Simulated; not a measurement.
# Zn7CuO8, 16 atoms: a single-point run on a GPU

Wanted: the ground state of Zn7CuO8 in a cell of 16 atoms at the typed geometry; the run's time is noted too.

Program: development build. Level of theory: DFT, PBE, PAW, task scf. These are calculated values, not measurements.

### Step 1. The structure to begin with

It takes space group P3m1 (No. 156, trigonal). The conventional cell has a = 6.500 Å, b = 6.500 Å, c = 5.210 Å, α = 90.00°, β = 90.00°, γ = 120.00°. Cu (site symmetry 3m) has 4 O at 1.97 to 1.99 Å as nearest neighbours. Around Zn (site symmetry m) lie 4 O at 1.97 to 1.99 Å. O (site symmetry 3m) is surrounded by 3 Zn at 1.97 Å and 1 Cu at 1.99 Å. O (site symmetry m) is surrounded by 1 Cu at 1.97 Å and 3 Zn at 1.97 to 1.99 Å. Around O (site symmetry m) lie 4 Zn at 1.97 to 1.99 Å. Zn (site symmetry 3m) has 4 O at 1.97 to 1.99 Å as nearest neighbours. O (site symmetry 3m) is surrounded by 4 Zn at 1.97 to 1.99 Å.

As a file:

```
CELL_PARAMETERS angstrom
6.50000 0.00000 0.00000
-3.25000 5.62917 0.00000
0.00000 0.00000 5.21000
ATOMIC_POSITIONS crystal
Cu 0.16667 0.33333 0.00000
Zn 0.33333 0.16667 0.50000
O 0.16667 0.33333 0.38190
O 0.33333 0.16667 0.88190
Zn 0.16667 0.83333 0.00000
Zn 0.33333 0.66667 0.50000
O 0.16667 0.83333 0.38190
O 0.33333 0.66667 0.88190
Zn 0.66667 0.33333 0.00000
Zn 0.83333 0.16667 0.50000
O 0.66667 0.33333 0.38190
O 0.83333 0.16667 0.88190
Zn 0.66667 0.83333 0.00000
Zn 0.83333 0.66667 0.50000
O 0.66667 0.83333 0.38190
O 0.83333 0.66667 0.88190
```

### Step 2. The calculation

File input.yaml:

```yaml
crystal:
  lattice:
    - [6.5, 0.0, 0.0]
    - [-3.25, 5.62916512, 0.0]
    - [0.0, 0.0, 5.21]
  atoms:
    - { symbol: Cu, position: [0.16666667, 0.33333333, 0.0], spin: 1.0 }
    - { symbol: Zn, position: [0.33333333, 0.16666667, 0.5] }
    - { symbol: O, position: [0.16666667, 0.33333333, 0.3819] }
    - { symbol: O, position: [0.33333333, 0.16666667, 0.8819] }
    - { symbol: Zn, position: [0.16666667, 0.83333333, 0.0] }
    - { symbol: Zn, position: [0.33333333, 0.66666667, 0.5] }
    - { symbol: O, position: [0.16666667, 0.83333333, 0.3819] }
    - { symbol: O, position: [0.33333333, 0.66666667, 0.8819] }
    - { symbol: Zn, position: [0.66666667, 0.33333333, 0.0] }
    - { symbol: Zn, position: [0.83333333, 0.16666667, 0.5] }
    - { symbol: O, position: [0.66666667, 0.33333333, 0.3819] }
    - { symbol: O, position: [0.83333333, 0.16666667, 0.8819] }
    - { symbol: Zn, position: [0.66666667, 0.83333333, 0.0] }
    - { symbol: Zn, position: [0.83333333, 0.66666667, 0.5] }
    - { symbol: O, position: [0.66666667, 0.83333333, 0.3819] }
    - { symbol: O, position: [0.83333333, 0.66666667, 0.8819] }
kpoints:
  mp_grid: { grid: [1, 1, 1], shift: [0, 0, 0] }
hamiltonian:
  xc: pbe
  pseudopotentials: { kind: paw }
magnetization:
  spin_polarized: true
scf:
  occupations: { method: fermi_dirac, width: "0.01 eV" }
  lower_state_search: full
output:
  dos: {}
```

Run with:

```bash
> dft run input.yaml --threads 8 --max-ram=40GiB --events-out ev
```

The file ev holds the program's event stream: a line an event, wall_s in seconds from launch. This is an excerpt: events on set-up of hardware, phases and memory, routine notices, empty fields, the tables of k points, levels and occupations and some bookkeeping fields are left out, and numbers are rounded. The stream was stored slimmed: long arrays are kept only as their count, sum of squares and largest size, and of events that repeat many times not all were kept.

ev, shortened:

```text
{"event":"step_started","wall_s":0.020,"data":{"kind":"scf"}}
{"event":"scf_started","wall_s":0.341,"data":{"index":0,"role":"production"}}
[...]
{"event":"descent_point","wall_s":13.406,"data":{"stage":1,"n_products":34,"flipped_spin":true,"free_energy_change_ev":0.0779}}
{"event":"scf_started","wall_s":13.406,"data":{"index":1,"role":"production"}}
[...]
{"event":"two_sided_probe_settled","wall_s":30.852,"data":{"close_of_record":1,"free_energy_ev":-63545.142624}}
{"event":"finished","wall_s":30.853,"data":{"n_iterations":38,"converged":true,"free_energy_ev":-63545.142624,"memory":{"peak_rss_gib":1.615112}}}
{"event":"device_alloc_peak","wall_s":30.881,"data":{"alloc_peak_gib":[2.854189]}}
{"event":"step_finished","wall_s":30.882,"data":{"kind":"scf"}}
```

Run time: 32 s. Hardware: 1 × NVIDIA GB300 with 8 threads of Arm Neoverse V2 (Grace), shared host; peak host memory 1.6 GiB. Peak allocation on the GPU: 2.9 GiB.

### Step 3. What the events give

The clock, by part of the run:

```csv
stage,seconds,share (%)
start-up,0.34,1
first SCF,3.8,12
all after it,27,87
```

### Step 4. What came out

| quantity | value |
| --- | --- |
| free energy | -63545.1426 eV (-3971.5714 eV/atom) |
| electrons solved for | 207 |
| SCF passes in all | 47 |
| total and absolute magnetisation | 1.25, 1.29 μB |
| site moments | Cu +0.54, Zn +0.00 to +0.02, O +0.01 to +0.13 μB |
| wall time | 32 s (1 × NVIDIA GB300 with 8 threads of Arm Neoverse V2 (Grace), shared host) |

**Reading.** The largest share of the engine's clock (87 %) was the work after the first SCF. The moments add up almost wholly; this is the state that this run reached, after the program's own search of nearby states. With one magnetic atom in the cell no antiparallel order can form. The k sampling stands for a supercell only 5 Å thick at its thinnest, so the values belong to these settings.
